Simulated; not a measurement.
# CH4BNO2: the cost of one run

The runs use an electronic-structure code, Gaussian basis; revPBE/def2-SVP.

## (1) The geometry

An earlier PBE0-D4 in a triple-zeta def2 set relaxation fixed the geometry.

SMILES `NB1OCO1`, 9 atoms, charge 0, spin multiplicity 1.

Atoms are counted from 1 here; the program's logs count them from 0.

Bond lengths: N1–B2 1.391 Å, N1–H6 1.003 Å, N1–H7 1.003 Å, B2–O3 1.395 Å, B2–O5 1.395 Å, O3–C4 1.424 Å, C4–O5 1.424 Å, C4–H8 1.094 Å, C4–H9 1.094 Å. Angles: B2–N1–H6 122.4°, B2–N1–H7 122.4°, H6–N1–H7 115.1°, N1–B2–O3 131.1°, N1–B2–O5 131.1°, O3–B2–O5 97.8°, B2–O3–C4 83.6°, O3–C4–O5 95.1°, O3–C4–H8 112.2°, O3–C4–H9 112.2°, O5–C4–H8 112.2°, O5–C4–H9 112.2°, H8–C4–H9 111.9°, B2–O5–C4 83.6°.

Geometry (Å):

```
N    -0.0354    1.1855   -1.3163
B     0.0001    0.2518   -0.2856
O     0.4375   -1.0722   -0.2621
C     0.0480   -1.0091    1.1064
O    -0.3906    0.3448    1.0500
H    -0.3827    2.1176   -1.1864
H     0.2845    0.9758   -2.2437
H    -0.7688   -1.6992    1.3362
H     0.8960   -1.1412    1.7844
```

## (2) Dynamics

in.yaml

```yaml
crystal:
  periodic: [false, false, false]
  atoms:
    - {symbol: N, position_ang: [-0.035375, 1.185481, -1.316283]}
    - {symbol: B, position_ang: [0.000074, 0.251834, -0.285576]}
    - {symbol: O, position_ang: [0.437482, -1.072233, -0.262112]}
    - {symbol: C, position_ang: [0.047966, -1.009051, 1.106366]}
    - {symbol: O, position_ang: [-0.390618, 0.344800, 1.049992]}
    - {symbol: H, position_ang: [-0.382739, 2.117606, -1.186425]}
    - {symbol: H, position_ang: [0.284520, 0.975752, -2.243680]}
    - {symbol: H, position_ang: [-0.768842, -1.699242, 1.336249]}
    - {symbol: H, position_ang: [0.896032, -1.141246, 1.784371]}
basis:
  gaussian: {orbitals: def2-SVP}
hamiltonian: {xc: {name: revPBE}}
md: {timestep: 1 fs, n_steps: 50, ensemble: nvt_langevin, temperature: 700, initial_velocities: maxwell_boltzmann, friction: 0.01, seed: 464}
```

Started as:

```console
dft run in.yaml --threads 2 --pin off --events-out ev --progress --plain --max-ram 4352MiB
```

Q: Estimate wall time and peak memory on 2 threads of Arm Neoverse V2, shared host.

About 54 s, with a peak of 0.38 GiB.
